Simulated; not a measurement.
# Sr3Si: which structure is lowest, part 2 of 3

Aim: relax 2 candidate structures of Sr3Si by the same steps and rank them by energy.

DFT PBE, scalar-relativistic, plane waves, PAW. The steps go on from the part before.

**4. Relaxing cell and atoms (candidate A)**

input.yaml reads:

```yaml
crystal:
  lattice:
    - [5.1805040454, 0.0, 0.0]
    - [0.0, 5.1805040454, 0.0]
    - [0.0, 0.0, 5.1805040454]
  atoms:
    - { symbol: Sr, position: [0.0, 0.5, 0.5] }
    - { symbol: Sr, position: [0.5, 0.0, 0.5] }
    - { symbol: Sr, position: [0.5, 0.5, 0.0] }
    - { symbol: Si, position: [0.0, 0.0, 0.0] }
basis:
  ecutwfc: 420
kpoints:
  mp_grid: { grid: [10, 10, 10] }
hamiltonian:
  xc: pbe
scf:
  occupations: { method: gaussian, width: 0.1 }
output:
  forces: true
  stress: true
  eigenvalues: true
  write_density: true
  write_potential: true
  elf: true
  volumetric_format: npy
relax:
  adjacent_minimum: "off"
  f_tol: 0.01
  max_steps: 80
  cell: { stress_tol: 0.05 }
```

Run with:

```
dft run input.yaml --threads 1 --pin off --max-ram 2560MiB --backend cpu --events-out ev --progress --plain --runs-dir out
```

What it wrote:

```text
Warning: RAYON_NUM_THREADS=1 ignored (pool sized by the plan → 1); use --threads N
Engine: dft, aarch64-unknown-linux-gnu
Pseudopotentials: kind: paw
Pseudopotential: Sr, paw, valence charge 10, recommended cutoff 420 eV (normal), Sr.paw
Pseudopotential: Si, paw, valence charge 4, recommended cutoff 420 eV (normal), Si.paw
Functional definition: PBE
  parameter kappa = 0.804
  parameter beta = 0.06672455060314922
  exchange = pbe_x(kappa = kappa, mu = beta*pi^2/3)
  correlation = pbe_c(beta = beta)
Crystal: 4 atoms, lattice volume = 139.032 Å³
Basis set: ecut = 420 eV, 2721 PW (Γ), exchange–correlation on 72×72×72 points (8 copies of the dense FFT grid, shifted against one another)
Bands: 21, of which v1, the nominal top of the filled ones, is band 17 counted from 1 (16 counted from 0)
Symmetry: 48 space group operations
Space group: Pm-3m (ITA 221), of the structure as read, at distance tolerance 5.2e-5 Å
k-points: 56 of 1000
Non-local potential: Sr, projectors of the file, l = 0: 3, l = 1: 2, l = 2: 2
Non-local potential: Si, projectors of the file, l = 0: 2, l = 1: 2, l = 2: 2
PAW form: soft (Blöchl's): semilocal exchange-correlation on the pseudo side does not see the compensation charge
PAW one-centre angular grid: Sr, 110 points (default); XC on 64 Gauss nodes
PAW one-centre angular grid: Si, 110 points (default); XC on 64 Gauss nodes
Initial density: superposition of atomic densities (neutral atoms: chi_scale 0, normalization atom), corrected by the library's trained network
Initial wavefunctions: pseudopotential atomic-orbital guess
Functional: x = pbe(κ = 0.804, μ = 0.2195149727645171), c = pbe(β = 0.06672455060314922)
SCF iter   1: F=—  HF=-11268.669744 eV  |F-HF|=—  |Δ(HF+E_count)|=         —  Δρ=1.15e-3  dr2=1.88e-3  ethr=1.77e-3  ⟨swp⟩=9.6  Hψ=7110  notcnv=0
preconditioner: auto → Kerker (q_TF=auto, 2.158 Å⁻¹)  [metal: Δε(μ)=0.018 eV  Ē_g=3.525 eV  σ=0.100 eV  W_gap=0.10  n_scr=26 (ndim 8)  ℏωp=10.0 eV  f_vac=0.000  D(μ)=1.42/eV (n_scr^D=6)]
SCF iter   2: F=—  HF=-11268.670729 eV  |F-HF|=—  |Δ(HF+E_count)|=   9.84e-4  Δρ=7.02e-4  dr2=6.42e-4  ethr=5.54e-6  ⟨swp⟩=3.0  Hψ=2923  notcnv=0
SCF iter   3: F=—  HF=-11268.671260 eV  |F-HF|=—  |Δ(HF+E_count)|=   5.31e-4  Δρ=1.96e-4  dr2=1.05e-4  ethr=1.89e-6  ⟨swp⟩=3.0  Hψ=1978  notcnv=0
SCF iter   4: F=—  HF=-11268.671262 eV  |F-HF|=—  |Δ(HF+E_count)|=   2.64e-6  Δρ=9.20e-5  dr2=1.48e-5  ethr=3.08e-7  ⟨swp⟩=2.0  Hψ=1403  notcnv=0
SCF iter   5: F=—  HF=-11268.671218 eV  |F-HF|=—  |Δ(HF+E_count)|=   4.39e-5  Δρ=1.60e-5  dr2=4.72e-7  ethr=4.35e-8  ⟨swp⟩=2.0  Hψ=1403  notcnv=0
SCF iter   6: F=-11268.671219 eV  HF=-11268.671219 eV  |F-HF|=3.72e-9  |Δ(HF+E_count)|=   3.15e-7  Δρ=4.95e-6  dr2=2.75e-8  ethr=2.94e-10  ⟨swp⟩=13.4  Hψ=10650  notcnv=0
SCF 1 converged in 6 iterations: F = -11268.671219 eV  dr2 = 2.75e-8
relax step   1: F+E_penalty+E_count = -11268.67121857 eV  Δ(F+E_penalty+E_count) = +0.000e0 eV  max|allowed force component| = 1.817e-29 eV/Å  Δτ_max = 0.0000 Å  P = +0.170 GPa  Ω = 139.032 Å³  (6 SCF iters, dr2 threshold 1.00e-7 eV, accepted)
Crystal: 4 atoms, lattice volume = 139.692 Å³
Basis set: ecut = 420 eV, 2777 PW (Γ), exchange–correlation on 72×72×72 points (8 copies of the dense FFT grid, shifted against one another)
Initial density: handed on by an earlier stage of this run
Initial wavefunctions: those handed on with the density
iter 1 solved again at ethr=7.47e-8 eV; its pass at ethr=3.10e-3 eV (dr2=2.54e-5 eV) is discarded
SCF iter   1: F=—  HF=-11268.671712 eV  |F-HF|=—  |Δ(HF+E_count)|=         —  Δρ=1.07e-4  dr2=3.14e-5  ethr=7.47e-8  ⟨swp⟩=4.0  Hψ=8319  notcnv=0
preconditioner: auto → Kerker (q_TF=auto, 2.156 Å⁻¹)  [metal: Δε(μ)=0.019 eV  Ē_g=3.511 eV  σ=0.100 eV  W_gap=0.10  n_scr=26 (ndim 8)  ℏωp=9.9 eV  f_vac=0.000  D(μ)=1.41/eV (n_scr^D=6)]
SCF iter   2: F=—  HF=-11268.671667 eV  |F-HF|=—  |Δ(HF+E_count)|=   4.52e-5  Δρ=6.70e-5  dr2=1.45e-5  ethr=7.47e-8  ⟨swp⟩=1.0  Hψ=1176  notcnv=0
SCF iter   3: F=—  HF=-11268.671665 eV  |F-HF|=—  |Δ(HF+E_count)|=   2.51e-6  Δρ=1.51e-5  dr2=6.75e-7  ethr=4.27e-8  ⟨swp⟩=2.0  Hψ=1419  notcnv=0
SCF iter   4: F=-11268.671665 eV  HF=-11268.671665 eV  |F-HF|=1.18e-8  |Δ(HF+E_count)|=   1.25e-7  Δρ=2.93e-6  dr2=2.30e-8  ethr=2.12e-10  ⟨swp⟩=8.6  Hψ=8995  notcnv=0
SCF 2 converged in 4 iterations: F = -11268.671665 eV  dr2 = 2.30e-8
relax step   2: F+E_penalty+E_count = -11268.67166458 eV  Δ(F+E_penalty+E_count) = -4.460e-4 eV  max|allowed force component| = 5.111e-30 eV/Å  Δτ_max = 0.0000 Å  P = +0.058 GPa  Ω = 139.692 Å³  energy of the carried Pulay correction = -2.140e-5 eV  (4 SCF iters, dr2 threshold 7.21e-8 eV, accepted)
Crystal: 4 atoms, lattice volume = 140.035 Å³
iter 1 solved again at ethr=2.15e-8 eV; its pass at ethr=3.10e-3 eV (dr2=7.31e-6 eV) is discarded
SCF iter   1: F=—  HF=-11268.671760 eV  |F-HF|=—  |Δ(HF+E_count)|=         —  Δρ=5.62e-5  dr2=9.05e-6  ethr=2.15e-8  ⟨swp⟩=4.1  Hψ=8320  notcnv=0
preconditioner: auto → Kerker (q_TF=auto, 2.155 Å⁻¹)  [metal: Δε(μ)=0.018 eV  Ē_g=3.507 eV  σ=0.100 eV  W_gap=0.10  n_scr=26 (ndim 8)  ℏωp=9.9 eV  f_vac=0.000  D(μ)=1.40/eV (n_scr^D=6)]
SCF iter   2: F=—  HF=-11268.671717 eV  |F-HF|=—  |Δ(HF+E_count)|=   4.29e-5  Δρ=3.52e-5  dr2=4.13e-6  ethr=2.15e-8  ⟨swp⟩=1.0  Hψ=1178  notcnv=0
SCF iter   3: F=—  HF=-11268.671716 eV  |F-HF|=—  |Δ(HF+E_count)|=   6.97e-7  Δρ=8.14e-6  dr2=2.08e-7  ethr=1.21e-8  ⟨swp⟩=2.0  Hψ=1419  notcnv=0
SCF iter   4: F=-11268.671716 eV  HF=-11268.671716 eV  |F-HF|=3.80e-9  |Δ(HF+E_count)|=   3.88e-8  Δρ=1.62e-6  dr2=7.10e-9  ethr=2.47e-11  ⟨swp⟩=7.9  Hψ=8796  notcnv=0
SCF 3 converged in 4 iterations: F = -11268.671716 eV  dr2 = 7.10e-9
relax step   3: F+E_penalty+E_count = -11268.67171592 eV  Δ(F+E_penalty+E_count) = -5.134e-5 eV  max|allowed force component| = 5.095e-30 eV/Å  Δτ_max = 0.0000 Å  P = +0.001 GPa  Ω = 140.035 Å³  energy of the carried Pulay correction = -3.252e-5 eV  (4 SCF iters, dr2 threshold 8.38e-9 eV, accepted)
Initial wavefunctions: pseudopotential atomic-orbital guess (no wavefunctions were taken with the density)
iter 1 solved again at ethr=1.08e-6 eV; its pass at ethr=3.10e-3 eV (dr2=3.69e-4 eV) is discarded
SCF iter   1: F=—  HF=-11268.671793 eV  |F-HF|=—  |Δ(HF+E_count)|=         —  Δρ=4.50e-6  dr2=4.44e-8  ethr=1.08e-6  ⟨swp⟩=3.4  Hψ=10703  notcnv=0
eigensolver tolerance schedule: the retry pair's looser diagonalisation over-reported the residual by 8301.23 of it (diagonalisation noise at an unbounded share of the residual, at the tolerance the schedule requests for it); recorded, not acted on — ethr = c·dr2/N_el stays at c = 1.0e-1
SCF iter   2: F=—  HF=-11268.671750 eV  |F-HF|=—  |Δ(HF+E_count)|=   4.30e-5  Δρ=2.68e-6  dr2=4.62e-9  ethr=1.31e-10  ⟨swp⟩=4.0  Hψ=3275  notcnv=0
SCF iter   3: F=—  HF=-11268.671750 eV  |F-HF|=—  |Δ(HF+E_count)|=   7.42e-9  Δρ=1.71e-6  dr2=2.17e-9  ethr=1.36e-11  ⟨swp⟩=1.1  Hψ=1183  notcnv=0
SCF iter   4: F=—  HF=-11268.671750 eV  |F-HF|=—  |Δ(HF+E_count)|=   4.14e-9  Δρ=2.96e-7  dr2=2.13e-10  ethr=6.37e-12  ⟨swp⟩=2.0  Hψ=1459  notcnv=0
SCF iter   5: F=—  HF=-11268.671750 eV  |F-HF|=—  |Δ(HF+E_count)|=  6.37e-11  Δρ=1.13e-7  dr2=4.53e-11  ethr=1.00e-12  ⟨swp⟩=7.7  Hψ=5980  notcnv=0
SCF iter   6: F=-11268.671750 eV  HF=-11268.671750 eV  |F-HF|=1.82e-12  |Δ(HF+E_count)|=  5.46e-12  Δρ=4.17e-8  dr2=5.75e-12  ethr=1.00e-12  ⟨swp⟩=6.8  Hψ=5430  notcnv=0
SCF 4 converged in 6 iterations: F = -11268.671750 eV  dr2 = 5.75e-12
relax step   4: F+E_penalty+E_count = -11268.67174995 eV  Δ(F+E_penalty+E_count) = -3.403e-5 eV  max|allowed force component| = 2.983e-30 eV/Å  Δτ_max = 0.0000 Å  P = +0.001 GPa  Ω = 140.035 Å³  stress off target by 7.76e-4 GPa  SCF on the basis re-selected at this cell (its energy is not comparable with the rows above)  (6 SCF iters)
basis re-selected at this cell: Δ(F+E_penalty+E_count) = -3.403e-5 eV, ΔP = +0.000 GPa vs the last step (what re-selecting the basis moved, of the pressure what is left beyond the Pulay correction that the steps carried, after the strain that the cell walked since its last selection, with what the two solves' SCF thresholds leave and, on support functions, any second-order correction that the steps lacked; it is no measure of the basis error at this ecutwfc). This SCF's stress stands 7.76e-4 GPa from its target on what of the cell is left free (relax.cell.stress_tol is 5.00e-2 GPa) and its largest allowed force component is 2.98e-30 eV/Å (relax.f_tol is 1.00e-2 eV/Å): within both
SCF converged after 6 iterations
Free energy (F): -11268.671750 eV
Harris-Foulkes:  -11268.671750 eV  (|F-HF|=1.82e-12)
Internal energy: -11268.664738 eV  (E = F + TS)
E sigma→0 (E₀):  -11268.668244 eV
Entropy (-TS):   -0.007012 eV (-1.753 meV/atom)
Fermi energy:    7.006547 eV
--- Per-component energies (eV) ---
  E_band       = -320.474162
  E_kinetic    = 769.859183
  E_local      = -2091.521869  (includes V_loc(G=0)·N_el)
  E_nonlocal   = 631.862828
  E_hartree    = 511.032059
  E_xc         = -572.116112
  E_vxc        = -528.928044  (∫ρ·V_xc dr)
  E_paw        = -8596.270717  (= ΣΔE_a)
  E_vpaw       = -123.810420  (= ΣTr[D̂ρ^β])
  E_aug_tail   = 0.000003  (compensation charges beyond the density's cutoff)
  E_ewald      = -1921.510113
  E_smearing   = -0.007012  (= −TS)
  E_closure    = -0.000000  (closes the sum)
  Σ components = -11268.671750   (vs F -11268.671750, Δ=0.00e0)
--- Forces (eV/Å), atoms counted from 1 ---
  atom   1  Sr     0.00000000     0.00000000     0.00000000
  atom   2  Sr     0.00000000    -0.00000000     0.00000000
  atom   3  Sr    -0.00000000    -0.00000000     0.00000000
  atom   4  Si     0.00000000     0.00000000     0.00000000
  max |Σ_I F_I| component: 2.73e-30 eV/Å
--- Stress (GPa, compression-positive) ---
        0.000776       0.000000      -0.000000
        0.000000       0.000776      -0.000000
       -0.000000      -0.000000       0.000776
  P = ⅓ Tr σ = 0.0008 GPa (0.008 kbar)
--- Band table (eV; the first three rows and the last of 56) ---
  k-point 0: bands = ["-28.9159", "-28.8174", "-28.8174", "-11.1924", "-11.1924", "-11.1924", "-10.8250", "-10.8250", "-10.8250", "-10.6537", "-10.6537", "-10.6537", "0.3240", "4.9013", "7.0506", "7.0506", "7.0506", "7.1410", "7.1410", "7.8010", "7.8010"]
  k-point 1: bands = ["-28.9138", "-28.8195", "-28.8173", "-11.1849", "-11.1849", "-11.1814", "-10.8277", "-10.8277", "-10.8263", "-10.6694", "-10.6591", "-10.6591", "0.3629", "4.9214", "6.5041", "6.9410", "6.9410", "7.2215", "7.6321", "7.8370", "7.9479"]
  k-point 2: bands = ["-28.9077", "-28.8256", "-28.8173", "-11.1640", "-11.1640", "-11.1490", "-10.8364", "-10.8364", "-10.8297", "-10.7142", "-10.6732", "-10.6732", "0.4700", "4.8932", "6.0959", "6.7433", "6.7433", "7.4537", "7.9403", "8.0343", "8.2578"]
  k-point 55: bands = ["-28.8495", "-28.8495", "-28.8495", "-11.4141", "-11.1256", "-11.1256", "-11.1256", "-10.6873", "-10.6873", "-10.6461", "-10.6461", "-10.6461", "0.8667", "6.2034", "6.2034", "6.2034", "6.5563", "6.5563", "6.5563", "8.4532", "9.9671"]
--- Relaxed structure (3 steps of the walk, 3 accepted, 1 SCFs on fresh bases) ---
  F+E_penalty+E_count = -11268.67174995 eV   max|allowed force component| = 2.983e-30 eV/Å   (the final SCF, on the basis selected at the relaxed cell)
  cell:  # Å, volume = 140.0351 Å³
    - [5.192928058917426, -4.172848212839011e-34, 3.209883240645393e-35]
    - [-4.49383653690355e-34, 5.192928058917426, 0.0]
    - [1.6049416203226964e-34, 0.0, 5.192928058917426]
  atoms:
    - { symbol: Sr, position: [2.0814965913476402e-36, 0.5, 0.5] }
    - { symbol: Sr, position: [0.5, 6.050862183210496e-38, 0.5] }
    - { symbol: Sr, position: [0.5, 0.5, -2.9044138482508534e-37] }
    - { symbol: Si, position: [-6.438117363646433e-36, 1.2101724380508712e-38, 4.840689747103535e-37] }
```

Run time: 35 s. Hardware: 1 thread of Arm Neoverse V2, shared host; peak memory 0.44 GiB.

Step by step:

| step | energy from step 1 (eV/cell) | largest force component (eV/Å) | pressure (GPa) | volume (Å³) |
| --- | --- | --- | --- | --- |
| 1 | 0.0000 | 0.0000 | 0.17 | 139.03 |
| 2 | -0.0004 | 0.0000 | 0.06 | 139.69 |
| 3 | -0.0005 | 0.0000 | 0.00 | 140.04 |
| 4 | -0.0005 | 0.0000 | 0.00 | 140.04 |

Step 1 is the start. Step 4 repeats the geometry before it on a plane-wave basis chosen anew for that cell, so its energy need not be comparable with the rows above.

|  | before | after | change |
| --- | --- | --- | --- |
| a (Å) | 5.181 | 5.193 | +0.2 % |
| b (Å) | 5.181 | 5.193 | +0.2 % |
| c (Å) | 5.181 | 5.193 | +0.2 % |
| volume (Å³/atom) | 34.76 | 35.01 | +0.7 % |
| shortest distance (Å) | 3.663 | 3.672 | +0.2 % |
| space group (0.01 Å) | Pm-3m | Pm-3m | same |

The run keeps the 48 symmetry operations of the start, so it could not have lowered the symmetry.

Density in a lattice plane of the grid's cell (edges 5.19 and 5.19 Å, at 0.000 of the third edge), which holds Sr and Si.

Ten even steps from ' ' (0.04 e/Å³) to '@' (2.65 e/Å³):
```
      ....                              ....    
    ....                                  ....  
......                                      ....
                                                
                                                
                    ..........                  
                  ..--==++==--..                
                ::==##@@@@@@##==::              
              ..--**@@@@##@@@@**--..            
              ..==##@@##--##@@##==..            
              ..--**@@@@##@@@@**--..            
                ::==##@@@@@@##==::              
                  ..--==++==--..                
                    ..........                  
                                                
                                                
......                                      ....
    ....                                  ....  
      ....                              ....    
      ....                              ....    
```
Columns run along the first of these edges and rows up along the second, over one cell in 24 and 20 even steps from the bottom left corner. Atoms in the plane (fractional): Sr at (0.50, 0.50), Si at (1.00, 0.00).

ELF in the same plane.

Values, 12 rows by 12 columns:
```
0.40 0.57 0.80 0.76 0.58 0.31 0.19 0.31 0.58 0.76 0.80 0.57
0.77 0.80 0.80 0.68 0.38 0.13 0.07 0.13 0.38 0.68 0.80 0.80
0.77 0.76 0.68 0.38 0.11 0.13 0.20 0.13 0.11 0.38 0.68 0.76
0.61 0.58 0.38 0.11 0.29 0.73 0.81 0.73 0.29 0.11 0.38 0.58
0.36 0.31 0.13 0.13 0.73 0.84 0.62 0.84 0.73 0.13 0.13 0.31
0.23 0.19 0.07 0.20 0.81 0.62 0.00 0.62 0.81 0.20 0.07 0.19
0.36 0.31 0.13 0.13 0.73 0.84 0.62 0.84 0.73 0.13 0.13 0.31
0.61 0.58 0.38 0.11 0.29 0.73 0.81 0.73 0.29 0.11 0.38 0.58
0.77 0.76 0.68 0.38 0.11 0.13 0.20 0.13 0.11 0.38 0.68 0.76
0.77 0.80 0.80 0.68 0.38 0.13 0.07 0.13 0.38 0.68 0.80 0.80
0.40 0.57 0.80 0.76 0.58 0.31 0.19 0.31 0.58 0.76 0.80 0.57
0.61 0.40 0.77 0.77 0.61 0.36 0.23 0.36 0.61 0.77 0.77 0.40
```
Columns run along the first of these edges and rows up along the second, over one cell in 12 and 12 even steps from the bottom left corner. Atoms in the plane (fractional): Sr at (0.50, 0.50), Si at (1.00, 0.00).

Both are smooth fields of the valence electrons: close to the nuclei they are not physical.

Outside the cores ELF peaks at 0.94 between the atoms, 2.6 Å from Sr; 0.82 in the shell around Si, 1.1 Å from Si.

**5. Candidate B: Cu3Au (L1_2) type (Pm-3m, No. 221)**

Symmetry: Pm-3m, No. 221, cubic system. The conventional cell has a = 4.793 Å, b = 4.793 Å, c = 4.793 Å, α = 90.00°, β = 90.00°, γ = 90.00°. Sr (site symmetry 4/mmm) has 8 Sr at 3.39 Å and 4 Si at 3.39 Å as nearest neighbours. Si (site symmetry m-3m) has 12 Sr at 3.39 Å as nearest neighbours.

```cif
data_structure
_symmetry_space_group_name_H-M 'Pm-3m'
_symmetry_Int_Tables_number 221
_cell_length_a 4.7928
_cell_length_b 4.7928
_cell_length_c 4.7928
_cell_angle_alpha 90.000
_cell_angle_beta 90.000
_cell_angle_gamma 90.000
_cell_volume 110.10
loop_
_atom_site_label
_atom_site_type_symbol
_atom_site_symmetry_multiplicity
_atom_site_Wyckoff_symbol
_atom_site_fract_x
_atom_site_fract_y
_atom_site_fract_z
_atom_site_occupancy
Sr1 Sr 3 c 0.00000 0.50000 0.50000 1
Si1 Si 1 a 0.00000 0.00000 0.00000 1
```

**6. Probe: one point at the start (candidate B)**

input.yaml reads:

```yaml
crystal:
  lattice:
    - [4.792831984, 0.0, 0.0]
    - [0.0, 4.792831984, 0.0]
    - [0.0, 0.0, 4.792831984]
  atoms:
    - { symbol: Sr, position: [0.0, 0.5, 0.5] }
    - { symbol: Sr, position: [0.5, 0.0, 0.5] }
    - { symbol: Sr, position: [0.5, 0.5, 0.0] }
    - { symbol: Si, position: [0.0, 0.0, 0.0] }
basis:
  ecutwfc: 420
kpoints:
  mp_grid: { grid: [4, 4, 4] }
hamiltonian:
  xc: pbe
scf:
  occupations: { method: gaussian, width: 0.1 }
  lower_state_search: "off"
output:
  forces: true
  stress: true
  eigenvalues: true
```

Run with:

```
dft run input.yaml --threads 1 --pin off --max-ram 2560MiB --backend cpu --events-out ev --progress --plain --runs-dir out
```

What it wrote, cut to the lines that bear on the results:

```text
[...]
SCF converged after 6 iterations
Free energy (F): -11268.018971 eV
[...]
E sigma→0 (E₀):  -11268.017217 eV
Entropy (-TS):   -0.003510 eV (-0.877 meV/atom)
Fermi energy:    9.685716 eV
[...]
--- Forces (eV/Å), atoms counted from 1 ---
  atom   1  Sr     0.00000000     0.00000000    -0.00000000
  atom   2  Sr    -0.00000000    -0.00000000     0.00000000
  atom   3  Sr    -0.00000000     0.00000000    -0.00000000
[...]
--- Stress (GPa, compression-positive) ---
        8.323604       0.000000      -0.000000
        0.000000       8.323604       0.000000
        0.000000       0.000000       8.323604
  P = ⅓ Tr σ = 8.3236 GPa (83.236 kbar)
--- Band table (eV; the first three rows and the last of 10) ---
  k-point 0: bands = ["-26.1754", "-25.9225", "-25.9225", "-8.7175", "-8.7175", "-8.7175", "-7.9792", "-7.9792", "-7.9792", "-7.6573", "-7.6573", "-7.6573", "2.2233", "7.1751", "9.2464", "9.2464", "9.6608", "9.6608", "9.6608", "9.9315", "9.9315"]
[...]
```

Wall time 1.5 s (1 thread of Arm Neoverse V2, shared host); peak memory 0.31 GiB.

Read-out: pressure 8.3 GPa, largest force 0.00 eV/Å, gap on this mesh none (metal). Stress or forces are large, so a loose relaxation on a coarse mesh comes first.

(Continued in part 3 of 3.)
